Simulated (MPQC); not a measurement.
**One shape, several levels: HTe (SMILES [TeH])**

Wanted: a comparison of 3 runs (UHF/STO-3G, UHF/3-21G, UB3LYP*/3-21G) of HTe. 

The results are computed with MPQC 2.3.1.

7 further runs of the same task are left out: 1 that didn't finish, 6 set aside as unsound or not needed.

**1. The molecule**

The species is HTe (2 atoms), meant as a doublet with charge 0. As SMILES, `[TeH]`. The shape comes from GFN2-xTB, which is rough for such elements, and wasn't checked as a minimum.

Bond lengths: Te1–H2 1.648 Å.

**2. Energy and gradient at UHF/STO-3G (run 1)**

mol.in reads:

```
% HTe
molecule<Molecule>: (
    symmetry = c1
    unit = angstrom
    { atoms geometry } = {
        Te [ -0.702230       0.230290      -0.364850 ]
        H  [ 0.702230      -0.230290       0.364850 ]
    }
)
basis<GaussianBasisSet>: (
    name = "STO-3G"
    molecule = $:molecule
    basisdir = "."
    puream = yes
)
mpqc: (
    checkpoint = no
    savestate = no
    restart = no
    do_energy = yes
    do_gradient = yes
    optimize = no
    mole<UHF>: (
        molecule = $:molecule
        basis = $:basis
        total_charge = 0
        multiplicity = 2
        memory = 1000000000
        print_evals = yes
        maxiter = 120
        value_accuracy = 1e-08
    )
)
```

The basis set STO-3G is read from a file made from the Basis Set Exchange's data (not shown).

Command:

```console
$ mpqc mol.in > mol.out
```

What it wrote:

```text
MPQC: Massively Parallel Quantum Chemistry
[...]
  USCF::init: total charge = 0
[...]
  iter     1 energy = -6547.2681771977 delta = 6.71921e-01
[...]
  <S^2>      = 0.753677
  total scf energy = -6547.6855734956
[...]
Value of the MolecularEnergy: -6547.6855734956
  Gradient of the MolecularEnergy:
      1   -0.0078804027
      2    0.0025843070
      3   -0.0040943351
      4    0.0078804027
      5   -0.0025843070
      6    0.0040943351
  Function Parameters:
    value_accuracy    = 8.505106e-09 (1.000000e-08) (computed)
    gradient_accuracy = 8.505106e-07 (1.000000e-06) (computed)
    hessian_accuracy  = 0.000000e+00 (1.000000e-04)
[...]
      symmetry = c1
[...]
      nbasis = 28
[...]
    nalpha = 27
    nbeta = 26
[...]
```

Wall time 0.34 s (1 thread of Intel Xeon 6975P-C (Granite Rapids), shared host).

**3. Energy and gradient at UHF/3-21G (run 2)**

job.in reads:

```
molecule<Molecule>: (
  symmetry = c1
  unit = angstrom
  { atoms geometry } = {
    Te [ -0.702230 0.230290 -0.364850 ]
    H  [ 0.702230 -0.230290 0.364850 ]
  }
)
basis<GaussianBasisSet>: (
  name = "3-21G"
  molecule = $:molecule
  basisdir = "."
  puream = yes
)
mpqc: (
  checkpoint = no
  savestate = no
  restart = no
  do_energy = yes
  do_gradient = yes
  optimize = no
  mole<UHF>: (
    molecule = $:molecule
    basis = $:basis
    total_charge = 0
    multiplicity = 2
    memory = 1000000000
    print_evals = yes
    maxiter = 120
    value_accuracy = 1e-08
  )
)
```

The basis set 3-21G is read from a file made from the Basis Set Exchange's data (not shown).

Command:

```console
$ mpqc -o job.out job.in
```

What it wrote:

```text
MPQC: Massively Parallel Quantum Chemistry
[...]
  USCF::init: total charge = 0
[...]
  iter     1 energy = -6580.3992469863 delta = 5.52335e-01
[...]
  <S^2>      = 0.753450
  total scf energy = -6583.2644792142
[...]
Value of the MolecularEnergy: -6583.2644792142
  Gradient of the MolecularEnergy:
      1    0.0109901133
      2   -0.0036041086
      3    0.0057100136
      4   -0.0109901133
      5    0.0036041086
      6   -0.0057100136
  Function Parameters:
    value_accuracy    = 5.079662e-09 (1.000000e-08) (computed)
    gradient_accuracy = 5.079662e-07 (1.000000e-06) (computed)
    hessian_accuracy  = 0.000000e+00 (1.000000e-04)
[...]
      symmetry = c1
[...]
      nbasis = 33
[...]
    nalpha = 27
    nbeta = 26
[...]
```

Wall time 0.46 s (1 thread of Intel Xeon 6975P-C (Granite Rapids), shared host).

**4. Energy and forces at UB3LYP-star/3-21G (run 3)**

mol.in reads:

```
% emacs should use -*- KeyVal -*- mode
molecule<Molecule>: (
   symmetry = c1
   unit = bohr
   { atoms geometry } = {
      Te [ -1.32702238     0.43518503    -0.68946658 ]
      H  [ 1.32702238    -0.43518503     0.68946658 ]
   }
)
basis<GaussianBasisSet>: (
   name = "3-21G"
   molecule = $:molecule
   basisdir = "."
   puream = no
)
mpqc: (
   checkpoint = no
   savestate = no
   restart = no
   do_energy = yes
   do_gradient = yes
   optimize = no
   mole<UKS>: (
      molecule = $:molecule
      basis = $:basis
      total_charge = 0
      multiplicity = 2
      memory = 1000000000
      print_evals = yes
      maxiter = 100
      functional<SumDenFunctional>: (
         a0 = 0.15
         coefs = [ 0.85 0.72 0.19 0.81 ]
         funcs: [ <SlaterXFunctional>: () <Becke88XFunctional>: () <VWN1LCFunctional>: ( rpa = yes ) <LYPCFunctional>: () ]
      )
      integrator<RadialAngularIntegrator>: ( grid = coarse )
   )
)
```

The basis set 3-21G is read from a file made from the Basis Set Exchange's data (not shown).

Command:

```console
$ mpqc mol.in > mol.out
```

What it wrote:

```text
MPQC: Massively Parallel Quantum Chemistry
[...]
  USCF::init: total charge = 0
[...]
  WARNING: BeckeIntegrationWeight usually uses the atomic maximum
           probability radius, however this is not available for
[...]
  Integrated electron density error = 0.000139562636
  iter     1 energy = -6581.7540606095 delta = 7.79541e-01
[...]
  Integrated electron density error = -0.000030570413
  iter    33 energy = -6586.0281948407 delta = 1.70623e-08
  Integrated electron density error = -0.000030570413
  iter    34 energy = -6586.0281948407 delta = 1.43171e-08
  Integrated electron density error = -0.000030570413
  iter    35 energy = -6586.0281948407 delta = 1.42022e-08
[...]
  <S^2>      = 0.750633
  total scf energy = -6586.0281948407
[...]
  Integrated electron density error = -0.000030572238
  Total Gradient:
[...]
Value of the MolecularEnergy: -6586.0281948407
  Gradient of the MolecularEnergy:
      1    0.0179834542
      2   -0.0059891264
      3    0.0091855078
      4   -0.0179834542
      5    0.0059891264
      6   -0.0091855078
  Unrestricted Kohn-Sham (UKS) Parameters:
    Function Parameters:
      value_accuracy    = 7.436516e-09 (1.000000e-08) (computed)
      gradient_accuracy = 7.436516e-07 (1.000000e-06) (computed)
      hessian_accuracy  = 0.000000e+00 (1.000000e-04)
[...]
        symmetry = c1
[...]
        nbasis = 35
[...]
      nalpha = 27
      nbeta = 26
[...]
```

Run time: 4.2 s. Hardware: 1 thread of Intel Xeon 6975P-C (Granite Rapids), shared host.

**5. Overview of the runs**

```
run          level  Cartesian functions  SCF convergence threshold   energy (Eh)   ⟨S²⟩  largest force (eV/Å)  wall time
  1     UHF/STO-3G                   no                      1e-08  -6547.685573  0.754                 0.476     0.34 s
  2      UHF/3-21G                   no                      1e-08  -6583.264479  0.753                 0.663     0.46 s
  3  UB3LYP*/3-21G                  yes                          –  -6586.028195  0.751                 1.083      4.2 s
```

**6. Results**

| quantity | value |
| --- | --- |
| run 3: total energy | -6586.02819 Eh |
| run 3: ⟨S²⟩ | 0.751 |
| run 3: largest force on an atom | 1.083 eV/Å |

In run 1 the basis is minimal, so the values are rough. In runs 1, 2, 3 relativity is left out where basis or elements ask for it. All runs together took 5 s, the longest 4.2 s.
